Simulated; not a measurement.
# LiAlC3N3: a trial structure relaxed, part 2 of 4

Where does this trial cell of LiAlC3N3 go when cell and atoms are let free?

DFT PBE, scalar-relativistic, plane waves, PAW. The steps go on from the part before.

## (4) Coarse relaxation

Contents of input.yaml:

```yaml
crystal:
  lattice:
    - [0.0, 5.0075, 5.0075]
    - [5.0075, 0.0, 5.0075]
    - [5.0075, 5.0075, 0.0]
  atoms:
    - { symbol: Li, position: [0.25, 0.25, 0.25] }
    - { symbol: Li, position: [0.75, 0.75, 0.75] }
    - { symbol: Al, position: [0.0, 0.0, 0.0] }
    - { symbol: Al, position: [0.5, 0.5, 0.5] }
    - { symbol: C, position: [0.81278083, 0.18721917, 0.18721917] }
    - { symbol: C, position: [0.18721917, 0.81278083, 0.18721917] }
    - { symbol: C, position: [0.18721917, 0.18721917, 0.81278083] }
    - { symbol: C, position: [0.18721917, 0.81278083, 0.81278083] }
    - { symbol: C, position: [0.81278083, 0.18721917, 0.81278083] }
    - { symbol: C, position: [0.81278083, 0.81278083, 0.18721917] }
    - { symbol: "N", position: [0.69595607, 0.30404393, 0.30404393] }
    - { symbol: "N", position: [0.30404393, 0.69595607, 0.30404393] }
    - { symbol: "N", position: [0.30404393, 0.30404393, 0.69595607] }
    - { symbol: "N", position: [0.30404393, 0.69595607, 0.69595607] }
    - { symbol: "N", position: [0.69595607, 0.30404393, 0.69595607] }
    - { symbol: "N", position: [0.69595607, 0.69595607, 0.30404393] }
basis:
  ecutwfc: 420
kpoints:
  mp_grid: { grid: [4, 4, 4] }
hamiltonian:
  xc: pbe
scf:
  occupations: { method: gaussian, width: 0.1 }
  lower_state_search: "off"
output:
  forces: true
  stress: true
  eigenvalues: true
relax:
  adjacent_minimum: "off"
  f_tol: 0.04
  max_steps: 70
  cell: { stress_tol: 0.4 }
```

Command:

```sh
$ dft run input.yaml --threads 1 --pin off --max-ram 2560MiB --backend cpu --events-out ev --progress --plain --runs-dir out
```

Output:

```text
Warning: RAYON_NUM_THREADS=1 ignored (pool sized by the plan → 1); use --threads N
Engine: dft, x86_64-unknown-linux-gnu
Pseudopotentials: kind: paw
Pseudopotential: Li, paw, valence charge 3, recommended cutoff 420 eV (normal), Li.paw
Pseudopotential: Al, paw, valence charge 3, recommended cutoff 420 eV (normal), Al.paw
Pseudopotential: C, paw, valence charge 4, recommended cutoff 420 eV (normal), C.paw
Pseudopotential: N, paw, valence charge 5, recommended cutoff 420 eV (normal), N.paw
Functional definition: PBE
  parameter kappa = 0.804
  parameter beta = 0.06672455060314922
  exchange = pbe_x(kappa = kappa, mu = beta*pi^2/3)
  correlation = pbe_c(beta = beta)
Crystal: 16 atoms, lattice volume = 251.127 Å³
Basis set: ecut = 420 eV, 4957 PW (Γ), exchange–correlation on 96×96×96 points (8 copies of the dense FFT grid, shifted against one another)
Bands: 49, of which v1, the nominal top of the filled ones, is band 33 counted from 1 (32 counted from 0)
Symmetry: 48 space group operations
Space group: Fm-3m (ITA 225), of the structure as read, at distance tolerance 6.3e-5 Å
k-points: 8 of 64
Non-local potential: Li, projectors of the file, l = 0: 3, l = 1: 2, l = 2: 1
Non-local potential: Al, projectors of the file, l = 0: 2, l = 1: 2, l = 2: 1
Non-local potential: C, projectors of the file, l = 0: 2, l = 1: 2, l = 2: 1
Non-local potential: N, projectors of the file, l = 0: 2, l = 1: 2, l = 2: 1
PAW form: soft (Blöchl's): semilocal exchange-correlation on the pseudo side does not see the compensation charge
PAW one-centre angular grid: Li, 110 points (default); XC on 64 Gauss nodes
PAW one-centre angular grid: Al, 110 points (default); XC on 64 Gauss nodes
PAW one-centre angular grid: C, 110 points (default); XC on 64 Gauss nodes
PAW one-centre angular grid: N, 110 points (default); XC on 64 Gauss nodes
Initial density: superposition of atomic densities (neutral atoms: chi_scale 0, normalization atom), corrected by the library's trained network
Initial wavefunctions: pseudopotential atomic-orbital guess
Functional: x = pbe(κ = 0.804, μ = 0.2195149727645171), c = pbe(β = 0.06672455060314922)
SCF iter   1: F=—  HF=-5289.978795 eV  |F-HF|=—  |Δ(HF+E_count)|=         —  Δρ=7.86e-3  dr2=5.27e-1  ethr=1.77e-3  ⟨swp⟩=8.2  Hψ=1957  notcnv=0  defer=4
preconditioner: auto → LDOS  [insulator: Δε(μ)=0.172 eV  Ē_g=11.781 eV  σ=0.100 eV  W_gap=0.73  n_scr=58 (ndim 8)  ℏωp=18.5 eV  f_vac=0.172  D(μ)=4.05/eV (n_scr^D=14)  ε∞_Penn≈3.5  β→1.0]
SCF iter   2: F=—  HF=-5289.865564 eV  |F-HF|=—  |Δ(HF+E_count)|=   1.13e-1  Δρ=3.80e-3  dr2=2.78e-2  ethr=7.99e-4  ⟨swp⟩=2.0  Hψ=669  notcnv=0  defer=76
SCF iter   3: F=—  HF=-5289.862728 eV  |F-HF|=—  |Δ(HF+E_count)|=   2.84e-3  Δρ=1.40e-3  dr2=1.03e-2  ethr=4.21e-5  ⟨swp⟩=2.0  Hψ=567  notcnv=0  defer=76
SCF iter   4: F=—  HF=-5289.861067 eV  |F-HF|=—  |Δ(HF+E_count)|=   1.66e-3  Δρ=2.68e-4  dr2=4.87e-4  ethr=1.56e-5  ⟨swp⟩=2.0  Hψ=520  notcnv=0  defer=76
SCF iter   5: F=—  HF=-5289.861172 eV  |F-HF|=—  |Δ(HF+E_count)|=   1.05e-4  Δρ=1.26e-4  dr2=1.02e-4  ethr=7.37e-7  ⟨swp⟩=2.0  Hψ=485  notcnv=0  defer=76
SCF iter   6: F=—  HF=-5289.861203 eV  |F-HF|=—  |Δ(HF+E_count)|=   3.06e-5  Δρ=6.11e-5  dr2=2.39e-5  ethr=1.54e-7  ⟨swp⟩=2.4  Hψ=503  notcnv=0  defer=76
SCF iter   7: F=—  HF=-5289.861074 eV  |F-HF|=—  |Δ(HF+E_count)|=   1.29e-4  Δρ=2.79e-5  dr2=2.15e-6  ethr=3.63e-8  ⟨swp⟩=2.0  Hψ=551  notcnv=0  defer=76
SCF iter   8: F=-5289.861074 eV  HF=-5289.861074 eV  |F-HF|=2.48e-8  |Δ(HF+E_count)|=   2.35e-8  Δρ=4.44e-6  dr2=4.09e-8  ethr=1.52e-10  ⟨swp⟩=9.2  Hψ=2273  notcnv=0
SCF 1 converged in 8 iterations: F = -5289.861074 eV  dr2 = 4.09e-8
relax step   1: F+E_penalty+E_count = -5289.86107372 eV  Δ(F+E_penalty+E_count) = +0.000e0 eV  max|allowed force component| = 2.030e0 eV/Å  Δτ_max = 0.0000 Å  P = +8.666 GPa  Ω = 251.127 Å³  (8 SCF iters, dr2 threshold 1.00e-7 eV, accepted)
Crystal: 16 atoms, lattice volume = 263.047 Å³
Basis set: ecut = 420 eV, 5065 PW (Γ), exchange–correlation on 96×96×96 points (8 copies of the dense FFT grid, shifted against one another)
Initial density: handed on by an earlier stage of this run
Initial wavefunctions: those handed on with the density
iter 1 solved again at ethr=1.36e-3 eV; its pass at ethr=3.10e-3 eV (dr2=8.99e-1 eV) is discarded
SCF iter   1: F=—  HF=-5291.075183 eV  |F-HF|=—  |Δ(HF+E_count)|=         —  Δρ=1.71e-2  dr2=9.81e-1  ethr=1.36e-3  ⟨swp⟩=1.1  Hψ=1780  notcnv=0
preconditioner: auto → LDOS  [metal: Δε(μ)=0.118 eV  Ē_g=11.414 eV  σ=0.100 eV  W_gap=0.47  n_scr=58 (ndim 8)  ℏωp=18.0 eV  f_vac=0.230  D(μ)=6.42/eV (n_scr^D=50)  β→1.0]
SCF iter   2: F=—  HF=-5290.859245 eV  |F-HF|=—  |Δ(HF+E_count)|=   2.16e-1  Δρ=6.57e-3  dr2=7.87e-2  ethr=1.36e-3  ⟨swp⟩=2.1  Hψ=876  notcnv=0  defer=4
SCF iter   3: F=—  HF=-5290.851558 eV  |F-HF|=—  |Δ(HF+E_count)|=   7.69e-3  Δρ=1.38e-3  dr2=1.24e-2  ethr=1.19e-4  ⟨swp⟩=2.0  Hψ=728  notcnv=0  defer=59
SCF iter   4: F=—  HF=-5290.851884 eV  |F-HF|=—  |Δ(HF+E_count)|=   3.26e-4  Δρ=4.40e-4  dr2=2.00e-3  ethr=1.87e-5  ⟨swp⟩=2.4  Hψ=426  notcnv=0  defer=59
SCF iter   5: F=—  HF=-5290.851619 eV  |F-HF|=—  |Δ(HF+E_count)|=   2.65e-4  Δρ=1.15e-4  dr2=6.21e-5  ethr=3.03e-6  ⟨swp⟩=2.1  Hψ=522  notcnv=0  defer=59
SCF iter   6: F=—  HF=-5290.851427 eV  |F-HF|=—  |Δ(HF+E_count)|=   1.92e-4  Δρ=2.24e-5  dr2=2.65e-6  ethr=9.40e-8  ⟨swp⟩=2.0  Hψ=527  notcnv=0  defer=71
SCF iter   7: F=-5290.851429 eV  HF=-5290.851429 eV  |F-HF|=5.45e-8  |Δ(HF+E_count)|=   1.31e-6  Δρ=6.31e-6  dr2=2.95e-7  ethr=2.42e-9  ⟨swp⟩=9.2  Hψ=1868  notcnv=0
SCF 2 converged in 7 iterations: F = -5290.851429 eV  dr2 = 2.95e-7
relax step   2: F+E_penalty+E_count = -5290.85142870 eV  Δ(F+E_penalty+E_count) = -9.904e-1 eV  max|allowed force component| = 1.320e0 eV/Å  Δτ_max = 0.0475 Å  P = +2.795 GPa  Ω = 263.047 Å³  energy of the carried Pulay correction = -2.549e-2 eV  (7 SCF iters, dr2 threshold 1.60e-6 eV, accepted)
Crystal: 16 atoms, lattice volume = 272.483 Å³
Basis set: ecut = 420 eV, 5209 PW (Γ), exchange–correlation on 96×96×96 points (8 copies of the dense FFT grid, shifted against one another)
iter 1 solved again at ethr=8.19e-4 eV; its pass at ethr=3.10e-3 eV (dr2=5.40e-1 eV) is discarded
SCF iter   1: F=—  HF=-5291.287912 eV  |F-HF|=—  |Δ(HF+E_count)|=         —  Δρ=1.34e-2  dr2=5.55e-1  ethr=8.19e-4  ⟨swp⟩=1.2  Hψ=1942  notcnv=0
preconditioner: auto → LDOS  [metal: Δε(μ)=0.099 eV  Ē_g=8.940 eV  σ=0.100 eV  W_gap=0.46  n_scr=58 (ndim 8)  ℏωp=15.9 eV  f_vac=0.227  D(μ)=6.60/eV (n_scr^D=50)  β→1.0]
SCF iter   2: F=—  HF=-5291.165061 eV  |F-HF|=—  |Δ(HF+E_count)|=   1.23e-1  Δρ=4.78e-3  dr2=4.23e-2  ethr=8.19e-4  ⟨swp⟩=2.2  Hψ=726  notcnv=0
SCF iter   3: F=—  HF=-5291.164130 eV  |F-HF|=—  |Δ(HF+E_count)|=   9.31e-4  Δρ=1.31e-3  dr2=1.18e-2  ethr=6.40e-5  ⟨swp⟩=2.0  Hψ=748  notcnv=0  defer=36
SCF iter   4: F=—  HF=-5291.164665 eV  |F-HF|=—  |Δ(HF+E_count)|=   5.35e-4  Δρ=5.85e-4  dr2=2.76e-3  ethr=1.79e-5  ⟨swp⟩=2.4  Hψ=476  notcnv=0  defer=36
SCF iter   5: F=—  HF=-5291.164277 eV  |F-HF|=—  |Δ(HF+E_count)|=   3.88e-4  Δρ=1.35e-4  dr2=1.03e-4  ethr=4.18e-6  ⟨swp⟩=2.1  Hψ=523  notcnv=0  defer=36
SCF iter   6: F=—  HF=-5291.164111 eV  |F-HF|=—  |Δ(HF+E_count)|=   1.66e-4  Δρ=2.95e-5  dr2=4.05e-6  ethr=1.56e-7  ⟨swp⟩=2.0  Hψ=527  notcnv=0  defer=36
SCF iter   7: F=-5291.164114 eV  HF=-5291.164114 eV  |F-HF|=7.17e-8  |Δ(HF+E_count)|=   3.31e-6  Δρ=8.89e-6  dr2=5.77e-7  ethr=2.42e-9  ⟨swp⟩=8.9  Hψ=1859  notcnv=0
SCF 3 converged in 7 iterations: F = -5291.164114 eV  dr2 = 5.77e-7
relax step   3: F+E_penalty+E_count = -5291.16411394 eV  Δ(F+E_penalty+E_count) = -3.127e-1 eV  max|allowed force component| = 4.726e-1 eV/Å  Δτ_max = 0.0473 Å  P = +0.565 GPa  Ω = 272.483 Å³  energy of the carried Pulay correction = -4.484e-2 eV  (7 SCF iters, dr2 threshold 1.60e-6 eV, accepted)
[... 11 lines left out ...]
relax step   4: F+E_penalty+E_count = -5291.18138570 eV  Δ(F+E_penalty+E_count) = -1.727e-2 eV  max|allowed force component| = 4.454e-2 eV/Å  Δτ_max = 0.0137 Å  P = +0.153 GPa  Ω = 275.807 Å³  energy of the carried Pulay correction = -5.150e-2 eV  (6 SCF iters, dr2 threshold 1.60e-6 eV, accepted)
[... 9 lines left out ...]
relax step   5: F+E_penalty+E_count = -5291.18014702 eV  Δ(F+E_penalty+E_count) = +1.239e-3 eV  max|allowed force component| = 1.572e-2 eV/Å  Δτ_max = 0.0014 Å  P = -0.037 GPa  Ω = 276.715 Å³  energy of the carried Pulay correction = -5.330e-2 eV  (5 SCF iters, dr2 threshold 1.24e-7 eV, accepted)
[... 11 lines left out ...]
relax step   6: F+E_penalty+E_count = -5291.26814178 eV  Δ(F+E_penalty+E_count) = -8.799e-2 eV  max|allowed force component| = 2.164e-2 eV/Å  Δτ_max = 0.0000 Å  P = +0.405 GPa  Ω = 276.715 Å³  stress off target by 4.05e-1 GPa  SCF on the basis re-selected at this cell (its energy is not comparable with the rows above)  (6 SCF iters)
[... 11 lines left out ...]
relax step   7: F+E_penalty+E_count = -5291.26716994 eV  Δ(F+E_penalty+E_count) = +9.718e-4 eV  max|allowed force component| = 2.632e-3 eV/Å  Δτ_max = 0.0017 Å  P = +0.033 GPa  Ω = 278.478 Å³  energy of the carried Pulay correction = -3.522e-3 eV  (5 SCF iters, dr2 threshold 4.10e-7 eV, accepted)
iter 1 solved again at ethr=2.14e-7 eV; its pass at ethr=3.10e-3 eV (dr2=1.41e-4 eV) is discarded
SCF iter   1: F=—  HF=-5291.269826 eV  |F-HF|=—  |Δ(HF+E_count)|=         —  Δρ=2.62e-5  dr2=4.30e-7  ethr=2.14e-7  ⟨swp⟩=3.1  Hψ=2897  notcnv=0
preconditioner: auto → LDOS  [metal: Δε(μ)=0.092 eV  Ē_g=8.970 eV  σ=0.100 eV  W_gap=0.43  n_scr=58 (ndim 8)  ℏωp=15.7 eV  f_vac=0.183  D(μ)=7.00/eV (n_scr^D=58)  β→1.0]
SCF iter   2: F=—  HF=-5291.269663 eV  |F-HF|=—  |Δ(HF+E_count)|=   1.62e-4  Δρ=4.80e-6  dr2=6.35e-8  ethr=6.51e-10  ⟨swp⟩=2.2  Hψ=669  notcnv=0
SCF iter   3: F=—  HF=-5291.269663 eV  |F-HF|=—  |Δ(HF+E_count)|=   2.90e-8  Δρ=1.43e-6  dr2=1.36e-8  ethr=1.55e-11  ⟨swp⟩=8.1  Hψ=1806  notcnv=0
SCF iter   4: F=-5291.269663 eV  HF=-5291.269663 eV  |F-HF|=8.37e-9  |Δ(HF+E_count)|=   2.98e-9  Δρ=6.58e-7  dr2=2.67e-9  ethr=1.55e-11  ⟨swp⟩=4.0  Hψ=1151  notcnv=0
SCF 8 converged in 4 iterations: F = -5291.269663 eV  dr2 = 2.67e-9
relax step   8: F+E_penalty+E_count = -5291.26966349 eV  Δ(F+E_penalty+E_count) = -2.494e-3 eV  max|allowed force component| = 3.101e-3 eV/Å  Δτ_max = 0.0000 Å  P = +0.039 GPa  Ω = 278.478 Å³  stress off target by 3.88e-2 GPa  SCF on the basis re-selected at this cell (its energy is not comparable with the rows above)  (4 SCF iters)
basis re-selected at this cell: Δ(F+E_penalty+E_count) = -2.494e-3 eV, ΔP = +0.006 GPa vs the last step (what re-selecting the basis moved, of the pressure what is left beyond the Pulay correction that the steps carried, after the strain that the cell walked since its last selection, with what the two solves' SCF thresholds leave and, on support functions, any second-order correction that the steps lacked; it is no measure of the basis error at this ecutwfc). This SCF's stress stands 3.88e-2 GPa from its target on what of the cell is left free (relax.cell.stress_tol is 4.00e-1 GPa) and its largest allowed force component is 3.10e-3 eV/Å (relax.f_tol is 4.00e-2 eV/Å): within both
SCF converged after 4 iterations
Free energy (F): -5291.269663 eV
Harris-Foulkes:  -5291.269663 eV  (|F-HF|=8.37e-9)
Internal energy: -5291.234673 eV  (E = F + TS)
E sigma→0 (E₀):  -5291.252168 eV
Entropy (-TS):   -0.034990 eV (-2.187 meV/atom)
Fermi energy:    3.801684 eV
--- Per-component energies (eV) ---
  E_band       = -538.582817
  E_kinetic    = 1383.314045
  E_local      = -3939.785702  (includes V_loc(G=0)·N_el)
  E_nonlocal   = 403.866922
  E_hartree    = 1339.593588
  E_xc         = -733.540586
  E_vxc        = -877.846625  (∫ρ·V_xc dr)
  E_paw        = -2335.791179  (= ΣΔE_a)
  E_vpaw       = -187.321242  (= ΣTr[D̂ρ^β])
  E_aug_tail   = 0.000670  (compensation charges beyond the density's cutoff)
  E_ewald      = -1408.892433
  E_smearing   = -0.034990  (= −TS)
  E_closure    = 0.000000  (closes the sum)
  Σ components = -5291.269663   (vs F -5291.269663, Δ=0.00e0)
--- Forces (eV/Å), atoms counted from 1 ---
  atom   1  Li     0.00000000     0.00000000     0.00000000
  atom   2  Li    -0.00000000    -0.00000000    -0.00000000
  atom   3  Al     0.00000000     0.00000000     0.00000000
  atom   4  Al     0.00000000    -0.00000000    -0.00000000
  atom   5  C      0.00302861    -0.00000000    -0.00000000
  atom   6  C     -0.00000000     0.00302861    -0.00000000
  atom   7  C     -0.00000000    -0.00000000     0.00302861
  atom   8  C     -0.00302861    -0.00000000     0.00000000
  atom   9  C      0.00000000    -0.00302861     0.00000000
  atom  10  C      0.00000000    -0.00000000    -0.00302861
  atom  11  N     -0.00310112     0.00000000     0.00000000
  atom  12  N      0.00000000    -0.00310112     0.00000000
  atom  13  N      0.00000000     0.00000000    -0.00310112
  atom  14  N      0.00310112    -0.00000000    -0.00000000
  atom  15  N     -0.00000000     0.00310112    -0.00000000
  atom  16  N     -0.00000000    -0.00000000     0.00310112
  max |Σ_I F_I| component: 2.69e-17 eV/Å
--- Stress (GPa, compression-positive) ---
        0.038833       0.000000       0.000000
        0.000000       0.038833       0.000000
        0.000000       0.000000       0.038833
  P = ⅓ Tr σ = 0.0388 GPa (0.388 kbar)
--- Band table (eV; the first three rows and the last of 8) ---
  k-point 0: bands = ["-46.7315", "-46.7315", "-16.4988", "-16.1262", "-16.1262", "-16.1262", "-15.9779", "-15.9779", "-8.7490", "-6.3731", "-6.2932", "-6.2932", "-6.2932", "-4.5718", "-4.5718", "-3.3440", "-3.3440", "-3.3440", "-3.3158", "-3.3158", "-3.3158", "-2.1160", "-2.1160", "-2.1160", "-2.0817", "-2.0817", "-2.0817", "-1.4683", "-1.4683", "-1.4683", "-1.0838", "-1.0838", "3.3006", "3.4704", "3.4704", "3.4704", "4.6430", "5.5616", "5.5616", "5.5616", "6.4139", "6.4139", "6.4139", "6.8947", "6.8947", "6.8947", "7.6942", "7.6942", "7.6942"]
  k-point 1: bands = ["-46.7315", "-46.7315", "-16.4739", "-16.1556", "-16.1152", "-16.1152", "-15.9898", "-15.9898", "-8.5899", "-7.1395", "-6.1619", "-6.1619", "-5.5404", "-4.8963", "-4.8963", "-3.7795", "-3.3243", "-3.3243", "-2.9601", "-2.9601", "-2.9350", "-2.3158", "-2.3158", "-2.2573", "-2.0861", "-2.0861", "-2.0088", "-1.5586", "-1.4637", "-1.4637", "-1.1238", "-1.1238", "3.5973", "3.6928", "3.8090", "3.8090", "4.8104", "5.2268", "5.5414", "5.5414", "6.2293", "6.2293", "6.5321", "6.6198", "6.8799", "6.8799", "7.1912", "7.1912", "7.2393"]
  k-point 2: bands = ["-46.7315", "-46.7315", "-16.4435", "-16.1908", "-16.1018", "-16.1018", "-16.0044", "-16.0044", "-8.3305", "-7.6226", "-5.9610", "-5.9610", "-5.2436", "-5.2436", "-5.0986", "-4.0917", "-3.1554", "-3.1554", "-2.6642", "-2.6642", "-2.6584", "-2.6584", "-2.5849", "-2.5632", "-2.0682", "-2.0682", "-1.8813", "-1.7041", "-1.4462", "-1.4462", "-1.1924", "-1.1924", "4.0107", "4.1724", "4.3663", "4.3663", "4.4376", "5.1052", "5.1052", "5.1501", "6.3774", "6.3774", "6.4282", "6.4769", "6.7820", "6.7820", "6.9547", "7.0276", "7.0276"]
  k-point 7: bands = ["-46.7315", "-46.7315", "-16.4279", "-16.1481", "-16.1297", "-16.1297", "-16.0213", "-15.9946", "-8.2726", "-7.4853", "-6.1772", "-6.1772", "-5.7402", "-5.0862", "-3.9277", "-3.9277", "-3.8526", "-3.2877", "-2.9865", "-2.9865", "-2.7447", "-2.2910", "-2.2910", "-2.2468", "-2.2252", "-1.8829", "-1.8829", "-1.8032", "-1.4764", "-1.4764", "-1.3544", "-1.1626", "3.9617", "3.9617", "4.8255", "4.8255", "4.8809", "5.3953", "5.5354", "5.6633", "5.6633", "5.9511", "5.9511", "5.9573", "6.1903", "6.2764", "6.9563", "6.9563", "7.1205"]
--- Relaxed structure (6 steps of the walk, 6 accepted, 2 SCFs on fresh bases) ---
  F+E_penalty+E_count = -5291.26966349 eV   max|allowed force component| = 3.101e-3 eV/Å   (the final SCF, on the basis selected at the relaxed cell)
  cell:  # Å, volume = 278.4782 Å³
    - [1.4965055591928646e-33, 5.183070248876953, 5.183070248876953]
    - [5.183070248876953, 3.3623606888926803e-34, 5.183070248876953]
    - [5.183070248876953, 5.183070248876953, 1.081174253230033e-33]
  atoms:
    - { symbol: Li, position: [0.25, 0.25, 0.25] }
    - { symbol: Li, position: [0.75, 0.75, 0.75] }
    - { symbol: Al, position: [1.353222881284925e-19, -1.0284493897765451e-19, -5.4128915251385474e-21] }
    - { symbol: Al, position: [0.5, 0.5, 0.5] }
    - { symbol: C, position: [0.8016382784802674, 0.19836172151973258, 0.19836172151973264] }
    - { symbol: C, position: [0.19836172151973258, 0.8016382784802674, 0.19836172151973264] }
    - { symbol: C, position: [0.19836172151973258, 0.19836172151973258, 0.8016382784802674] }
    - { symbol: C, position: [0.19836172151973241, 0.8016382784802676, 0.8016382784802676] }
    - { symbol: C, position: [0.8016382784802676, 0.19836172151973241, 0.8016382784802676] }
    - { symbol: C, position: [0.8016382784802676, 0.8016382784802676, 0.19836172151973241] }
    - { symbol: N, position: [0.6877188117254007, 0.3122811882745992, 0.3122811882745993] }
    - { symbol: N, position: [0.3122811882745992, 0.6877188117254007, 0.3122811882745993] }
    - { symbol: N, position: [0.3122811882745992, 0.3122811882745992, 0.6877188117254007] }
    - { symbol: N, position: [0.3122811882745993, 0.6877188117254007, 0.6877188117254007] }
    - { symbol: N, position: [0.6877188117254007, 0.3122811882745993, 0.6877188117254007] }
    - { symbol: N, position: [0.6877188117254007, 0.6877188117254007, 0.3122811882745993] }
```

It took 58 s on 1 thread of Intel Xeon Platinum 8259CL at 2.50GHz (Skylake/Cascade Lake), shared host; peak memory 0.59 GiB.

Step by step:

| step | energy from step 1 (eV/cell) | largest force component (eV/Å) | pressure (GPa) | volume (Å³) |
| --- | --- | --- | --- | --- |
| 1 | 0.0000 | 2.0302 | 8.67 | 251.13 |
| 2 | -0.9904 | 1.3197 | 2.80 | 263.05 |
| 3 | -1.3030 | 0.4726 | 0.57 | 272.48 |
| 4 | -1.3203 | 0.0445 | 0.15 | 275.81 |
| 5 | -1.3191 | 0.0157 | -0.04 | 276.72 |
| 6 | -1.4071 | 0.0216 | 0.40 | 276.72 |
| 7 | -1.4061 | 0.0026 | 0.03 | 278.48 |
| 8 | -1.4086 | 0.0031 | 0.04 | 278.48 |

Step 1 is the start. Steps 6, 8 each repeat the geometry before them on a plane-wave basis chosen anew, so the energy can jump there without any move.

|  | before | after | change |
| --- | --- | --- | --- |
| a (Å) | 7.082 | 7.330 | +3.5 % |
| b (Å) | 7.082 | 7.330 | +3.5 % |
| c (Å) | 7.082 | 7.330 | +3.5 % |
| volume (Å³/atom) | 15.70 | 17.40 | +10.9 % |
| shortest distance (Å) | 1.170 | 1.181 | +0.9 % |
| space group (0.01 Å) | Fm-3m | Fm-3m | same |

The run keeps the 48 symmetry operations of the start, so it could not have lowered the symmetry.

(Continued in part 3 of 4.)
